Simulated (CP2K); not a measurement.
# HF/cc-pVDZ run of CH3Cl3Si (methyltrichlorosilane)

Aim: the energy change on altering one bond length of CH3Cl3Si (methyltrichlorosilane) at HF/cc-pVDZ, from 2 runs. 

Program for the calculation: CP2K 2026.2.

## 1. The molecule

CH3Cl3Si has 8 atoms, charge 0, and is taken as a singlet. As SMILES, `C[Si](Cl)(Cl)Cl`. Geometry: relaxed at PBE0-D4/def2-TZVP.

Bond lengths: C1–Si2 1.841 Å, Si2–Cl3 2.039 Å, Si2–Cl4 2.039 Å, Si2–Cl5 2.039 Å, C1–H6 1.092 Å, C1–H7 1.092 Å, C1–H8 1.092 Å. Some angles: C1–Si2–Cl3 110.7°, C1–Si2–Cl4 110.7°, C1–Si2–Cl5 110.6°, Cl3–Si2–Cl4 108.3°, Cl3–Si2–Cl5 108.3°, Cl4–Si2–Cl5 108.3°, Si2–C1–H6 110.0°, Si2–C1–H7 110.0°, Si2–C1–H8 110.0°, H6–C1–H7 109.0°.

## 2. A single-point energy at HF/cc-pVDZ

molecule.xyz

```xyz
8

C     -0.728900    -0.279600     0.686100
Si     0.568900     0.197900    -0.528700
Cl     2.360400    -0.640000    -0.033600
Cl     0.065900    -0.429500    -2.402200
Cl     0.801200     2.223000    -0.573800
H     -0.844500    -1.365200     0.700800
H     -0.448300     0.061100     1.684800
H     -1.682600     0.175200     0.410800
```

molecule.inp

```
&GLOBAL
   PROJECT molecule
   RUN_TYPE ENERGY
   PRINT_LEVEL MEDIUM
&END GLOBAL

&FORCE_EVAL
   METHOD QUICKSTEP
   &DFT
      BASIS_SET_FILE_NAME ./cc_pvdz.basis
      POTENTIAL_FILE_NAME POTENTIAL
      CHARGE 0
      MULTIPLICITY 1
      # Quickstep
      &QS
         METHOD GAPW
         EPS_DEFAULT 1.0E-10
      &END QS
      # plane-wave cutoff in Ry
      &MGRID
         CUTOFF 280
         REL_CUTOFF 50
         NGRIDS 4
      &END MGRID
      &POISSON
         PERIODIC NONE
         POISSON_SOLVER MULTIPOLE
      &END POISSON
      &SCF
         SCF_GUESS ATOMIC
         EPS_SCF 1.0E-07
         MAX_SCF 150
         ADDED_MOS 3
         &DIAGONALIZATION
            ALGORITHM STANDARD
         &END DIAGONALIZATION
         &MIXING
            METHOD DIRECT_P_MIXING
            ALPHA 0.4
         &END MIXING
      &END SCF
      # exchange and correlation
      &XC
         &XC_FUNCTIONAL NONE
         &END XC_FUNCTIONAL
         &HF
            FRACTION 1
            &SCREENING
               EPS_SCHWARZ 1.0E-10
               SCREEN_ON_INITIAL_P F
            &END SCREENING
            &INTERACTION_POTENTIAL
               POTENTIAL_TYPE COULOMB
            &END INTERACTION_POTENTIAL
            &MEMORY
               MAX_MEMORY 1050
            &END MEMORY
         &END HF
      &END XC
      &PRINT
         &MOMENTS
            PERIODIC F
            REFERENCE COM
            MAX_MOMENT 1
         &END MOMENTS
         &MO ON
            ENERGIES T
            OCCUPATION_NUMBERS T
            NDIGITS 6
            &EACH
               QS_SCF 0
            &END EACH
            ADD_LAST NUMERIC
         &END MO
         &LOWDIN ON
         &END LOWDIN
         &HIRSHFELD OFF
         &END HIRSHFELD
         &MO_MOLDEN ON
            NDIGITS 8
         &END MO_MOLDEN
      &END PRINT
   &END DFT
   &SUBSYS
      &CELL
         ABC [angstrom] 11 10.6 11.1
         PERIODIC NONE
      &END CELL
      &TOPOLOGY
         COORD_FILE_NAME molecule.xyz
         COORD_FILE_FORMAT XYZ
         &CENTER_COORDINATES
         &END CENTER_COORDINATES
      &END TOPOLOGY
      &KIND C
         BASIS_SET cc-pVDZ
         POTENTIAL ALL
         LEBEDEV_GRID 194
         RADIAL_GRID 100
      &END KIND
      &KIND Si
         BASIS_SET cc-pVDZ
         POTENTIAL ALL
         LEBEDEV_GRID 194
         RADIAL_GRID 100
      &END KIND
      &KIND Cl
         BASIS_SET cc-pVDZ
         POTENTIAL ALL
         LEBEDEV_GRID 194
         RADIAL_GRID 100
      &END KIND
      &KIND H
         BASIS_SET cc-pVDZ
         POTENTIAL ALL
         LEBEDEV_GRID 194
         RADIAL_GRID 100
      &END KIND
   &END SUBSYS
&END FORCE_EVAL
```

Command:

```bash
$ OMP_NUM_THREADS=1 cp2k.psmp -i molecule.inp -o molecule.out
```

Output:

```text
CP2K| version string:                                       CP2K version 2026.2
[...]
 GLOBAL| Method name                                                        CP2K
[...]
 GLOBAL| Run type                                                         ENERGY
[...]
 DFT| Spin restricted Kohn-Sham (RKS) calculation                            RKS
 DFT| Multiplicity                                                             1
[...]
 DFT| Charge                                                                   0
[...]
 QS| Method:                                                                GAPW
[...]
 QS| Density cutoff [a.u.]:                                                140.0
[...]
 QS| Relative density cutoff [a.u.]:                                        25.0
[...]
                             - Atoms:                                          8
[...]
                             - Spherical basis functions:                    101
[...]
 Number of electrons:                                                         74
[...]
     1 P_Mix/Diag. 0.40E+00   23.5     0.94302029     -1708.2181214769 -1.71E+03
[...]
    17 DIIS/Diag.  0.64E-07    0.5     0.00000007     -1707.2331955281 -9.09E-13
  *** SCF run converged in    17 steps ***
[...]
  Overlap energy of the core charge distribution:               0.00000255071914
  Self energy of the core charge distribution:               -755.53185493051467
  Core Hamiltonian energy:                                   -964.77617446812462
  Hartree energy:                                             183.94000740014388
  Exchange-correlation energy:                                  0.00000000000000
  Hartree-Fock Exchange energy:                              -109.50303110168025
[...]
                     Mulliken Population Analysis
 #  Atom  Element  Kind  Atomic population                           Net charge
       1     C        1          6.277786                             -0.277786
       2     Si       2         13.148429                              0.851571
       3     Cl       3         17.268528                             -0.268528
       4     Cl       3         17.268370                             -0.268370
       5     Cl       3         17.267504                             -0.267504
       6     H        4          0.923495                              0.076505
       7     H        4          0.923022                              0.076978
       8     H        4          0.922865                              0.077135
 # Total charge                             74.000000                  0.000000
[...]
  Dipole moment [Debye]
    X= -0.1651302E+01 Y= -0.5992916E+00 Z=  0.1542589E+01  Total=      2.3378477
 ENERGY| Total FORCE_EVAL ( QS ) energy [hartree]          -1707.233195528133592
[...]
```

Wall time 32 s (1 thread of Arm Neoverse V1, shared host); peak memory 0.69 GiB.

## 3. The distorted shape

mol.inp

```
&FORCE_EVAL
  METHOD QUICKSTEP
  &DFT
    BASIS_SET_FILE_NAME ./cc_pvdz.basis
    POTENTIAL_FILE_NAME POTENTIAL
    CHARGE 0
    MULTIPLICITY 1
    &QS
      METHOD GAPW
      EPS_DEFAULT 1.0E-10
    &END
    &MGRID
      CUTOFF 280
      REL_CUTOFF 50
      NGRIDS 4
    &END
    &POISSON
      PERIODIC NONE
      POISSON_SOLVER MULTIPOLE
    &END
    &SCF
      SCF_GUESS ATOMIC
      EPS_SCF 1.0E-07
      MAX_SCF 80
      ADDED_MOS 3
      &DIAGONALIZATION
        ALGORITHM STANDARD
      &END
      &MIXING
        METHOD DIRECT_P_MIXING
        ALPHA 0.4
      &END
    &END
    &XC
      &XC_FUNCTIONAL NONE
      &END
      &HF
        FRACTION 1
        &SCREENING
          EPS_SCHWARZ 1.0E-10
          SCREEN_ON_INITIAL_P F
        &END
        &INTERACTION_POTENTIAL
          POTENTIAL_TYPE COULOMB
        &END
        &MEMORY
          MAX_MEMORY 1050
        &END
      &END
    &END
    &PRINT
      &MOMENTS
        PERIODIC F
        REFERENCE COM
        MAX_MOMENT 1
      &END
      &MO ON
        ENERGIES T
        OCCUPATION_NUMBERS T
        NDIGITS 6
        &EACH
          QS_SCF 0
        &END
        ADD_LAST NUMERIC
      &END
      &LOWDIN ON
      &END
      &HIRSHFELD OFF
      &END
    &END
  &END
  &SUBSYS
    &CELL
      ABC [angstrom] 11 10.6 12.6
      PERIODIC NONE
    &END
    &COORD
      UNIT bohr
      C     -0.6170012     0.4201164     4.1288418
      Si     1.8354853     1.3224606     1.8332025
      Cl     5.2209297    -0.2609409     2.7688059
      Cl     0.1245330    -0.8116374    -4.5395001
      Cl     2.2744687     5.1493450     1.7479759
      H     -0.8354536    -1.6313703     4.1566208
      H     -0.0867441     1.0639460     6.0161113
      H     -2.4192331     1.2795638     3.6086002
    &END
    &TOPOLOGY
      &CENTER_COORDINATES
      &END
    &END
    &KIND C
      BASIS_SET cc-pVDZ
      POTENTIAL ALL
      LEBEDEV_GRID 194
      RADIAL_GRID 100
    &END
    &KIND Si
      BASIS_SET cc-pVDZ
      POTENTIAL ALL
      LEBEDEV_GRID 194
      RADIAL_GRID 100
    &END
    &KIND Cl
      BASIS_SET cc-pVDZ
      POTENTIAL ALL
      LEBEDEV_GRID 194
      RADIAL_GRID 100
    &END
    &KIND H
      BASIS_SET cc-pVDZ
      POTENTIAL ALL
      LEBEDEV_GRID 194
      RADIAL_GRID 100
    &END
  &END
&END
&GLOBAL
  PROJECT_NAME mol
  RUN_TYPE ENERGY
  PRINT_LEVEL MEDIUM
&END
```

Command:

```bash
$ OMP_NUM_THREADS=1 cp2k.psmp -i mol.inp -o mol.out
```

Output:

```text
CP2K| version string:                                       CP2K version 2026.2
[...]
 GLOBAL| Method name                                                        CP2K
[...]
 GLOBAL| Run type                                                         ENERGY
[...]
 DFT| Spin restricted Kohn-Sham (RKS) calculation                            RKS
 DFT| Multiplicity                                                             1
[...]
 DFT| Charge                                                                   0
[...]
 QS| Method:                                                                GAPW
[...]
 QS| Density cutoff [a.u.]:                                                140.0
[...]
 QS| Relative density cutoff [a.u.]:                                        25.0
[...]
                             - Atoms:                                          8
[...]
                             - Spherical basis functions:                    101
[...]
 Number of electrons:                                                         74
[...]
     1 P_Mix/Diag. 0.40E+00   20.4     0.94183507     -1707.6628082805 -1.71E+03
[...]
    24 DIIS/Diag.  0.83E-07    0.5     0.00000008     -1707.0674368566 -1.59E-12
  *** SCF run converged in    24 steps ***
[...]
  Overlap energy of the core charge distribution:               0.00000254149845
  Self energy of the core charge distribution:               -755.53185493051467
  Core Hamiltonian energy:                                   -965.13761981100424
  Hartree energy:                                             184.29478406287024
  Exchange-correlation energy:                                  0.00000000000000
  Hartree-Fock Exchange energy:                              -109.28798429521379
[...]
                     Mulliken Population Analysis
 #  Atom  Element  Kind  Atomic population                           Net charge
       1     C        1          6.266035                             -0.266035
       2     Si       2         13.132618                              0.867382
       3     Cl       3         17.167019                             -0.167019
       4     Cl       3         17.602311                             -0.602311
       5     Cl       3         17.165565                             -0.165565
       6     H        4          0.889601                              0.110399
       7     H        4          0.888153                              0.111847
       8     H        4          0.888699                              0.111301
 # Total charge                             74.000000                 -0.000000
[...]
  Dipole moment [Debye]
    X=  0.6097742E+00 Y=  0.2230319E+01 Z=  0.9949096E+01  Total=     10.2142380
 ENERGY| Total FORCE_EVAL ( QS ) energy [hartree]          -1707.067436856568520
[...]
```

It took 32 s on 1 thread of Arm Neoverse V1, shared host; peak memory 0.72 GiB.

## 4. What came out

Level: HF/cc-pVDZ.

```
                                                           quantity           value
                                          first shape: total energy  -1707.23320 Eh
                                         first shape: dipole moment          2.34 D
                                           first shape: HOMO energy       -12.45 eV
                                           first shape: LUMO energy         4.45 eV
                                         first shape: HOMO–LUMO gap        16.90 eV
                                      distorted shape: total energy  -1707.06744 Eh
                                     distorted shape: dipole moment         10.21 D
                                       distorted shape: HOMO energy        -9.11 eV
                                       distorted shape: LUMO energy        -2.04 eV
                                     distorted shape: HOMO–LUMO gap         7.07 eV
energy change with the Si2–Cl4 bond stretched from 2.039 to 3.670 Å        4.511 eV
```

One bond (distorted shape) is far stretched, which a spin-restricted single reference describes badly; a broken-symmetry solution may lie lower. With the Si2–Cl4 bond stretched from 2.039 to 3.670 Å the energy rises by 4.51 eV (435 kJ/mol). The first shape isn't relaxed at this level, so the change isn't measured from a minimum. A restricted reference can't describe the breaking bond well at this length.
